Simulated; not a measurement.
# r2SCAN0/6-31G run of CH4 (methane)

What is the electronic atomisation energy of CH4 (methane) at r2SCAN0/6-31G? 

Program for the calculation: unnamed code.

56 further runs of the same task are left out: 2 that didn't finish, 54 set aside as unsound or not needed.

## Step 1: Starting point

CH4 has 5 atoms, charge 0, and is taken as a singlet. As SMILES, `C`. Geometry: relaxed at PBE0-D4/def2-TZVP.

Bond lengths: C1–H2 1.090 Å, C1–H3 1.090 Å, C1–H4 1.090 Å, C1–H5 1.090 Å. Angles: H2–C1–H3 109.5°, H2–C1–H4 109.5°, H2–C1–H5 109.5°, H3–C1–H4 109.5°, H3–C1–H5 109.5°, H4–C1–H5 109.5°.

## Step 2: A single-point energy at r2SCAN0/6-31G

Input file molecule.yaml:

```yaml
basis:
  gaussian:
    orbitals: 6-31G
crystal:
  periodic: [false, false, false]
  atoms:
    - {symbol: C, position_ang: [0.000000, -0.000000, -0.000000]}
    - {symbol: H, position_ang: [0.159000, -0.243200, 1.050200]}
    - {symbol: H, position_ang: [-1.006700, 0.395200, -0.132900]}
    - {symbol: H, position_ang: [0.119700, -0.899500, -0.603300]}
    - {symbol: H, position_ang: [0.728100, 0.747400, -0.313900]}
magnetization:
  spin_polarized: false
  initial_magnetization: 0
hamiltonian:
  xc: {name: r2SCAN0}
accuracy: high
```

Command:

```
$ dft run molecule.yaml --threads 1 --pin off --max-ram 2610MiB --events-out events.jsonl --progress --plain --runs-dir runs
```

The log of the run:

```text
Warning: RAYON_NUM_THREADS=1 ignored (pool sized by the plan → 1); use --threads N
Functional definition: r2SCAN0
  name "r2SCAN0"
  parameter a = 0.25
  parameter k0 = 0.174
  parameter k1 = 0.065
  parameter a1 = 4.9479
  exchange = (1 - a)*r2scan_x(k0 = k0, k1 = k1, a1 = a1) + a*exact_x
  correlation = r2scan_c
411 factors; integrals over basis functions are off by at most 2.1e-9 eV
mean field evaluation 1: about -1098.8779 eV, gradient 3.2e1 eV
mean field evaluation 2: about -1099.1683 eV, gradient 2.9e1 eV
mean field evaluation 4: about -1101.2687 eV, gradient 3.3e-2 eV
mean field evaluation 8: about -1101.2586 eV, gradient 6.6e-5 eV
mean field -1101.25863325 eV, -40.4705083119 hartree, gradient 2.0e-8 eV, S^2 0.000000; 0 other end points of the search recorded, 0 dependent functions left out
reference -1101.25863353 eV, -40.4705083222 hartree; 5, 5 occupied and 12, 12 virtual orbitals, 411 factors
Total energy: -1101.25863353 eV, -40.4705083222 hartree
```

Wall time 1.2 s (1 thread of Arm Neoverse V2, shared host); peak memory 0.1 GiB.

## Step 3: The C atom

Input file run.yaml:

```yaml
crystal:
  periodic: [false, false, false]
  atoms:
    - symbol: C
      position_ang: [0.000000, 0.000000, 0.000000]
basis:
  gaussian: {orbitals: 6-31G}
magnetization: {spin_polarized: true, initial_magnetization: 2}
hamiltonian: {xc: {name: r2SCAN0}}
accuracy: high
```

Run the same way, it converges to -37.81902 Eh (log not shown).

## Step 4: The H atom, same level

Input file molecule.yaml:

```yaml
crystal:
  periodic: [false, false, false]
  atoms:
    - {symbol: H, position_ang: [0.000000, 0.000000, 0.000000]}
basis:
  gaussian: {orbitals: 6-31G}
magnetization: {spin_polarized: true, initial_magnetization: 1}
hamiltonian: {xc: {name: r2SCAN0}}
accuracy: high
```

Run the same way, it converges to -0.49823 Eh (log not shown).

## Step 5: Results

At r2SCAN0/6-31G:

| quantity | value |
| --- | --- |
| molecule: total energy | -40.47051 Eh |
| C atom: total energy | -37.81902 Eh |
| C atom: ⟨S²⟩ | 2.001 |
| H atom: total energy | -0.49823 Eh |
| H atom: ⟨S²⟩ | 0.750 |
| electronic atomisation energy | 17.921 eV |

In words: Taking the molecule apart into free atoms costs 17.92 eV (413 kcal/mol), before zero-point energy and without spin-orbit coupling. The basis has no polarisation functions, which makes bonds too weak.
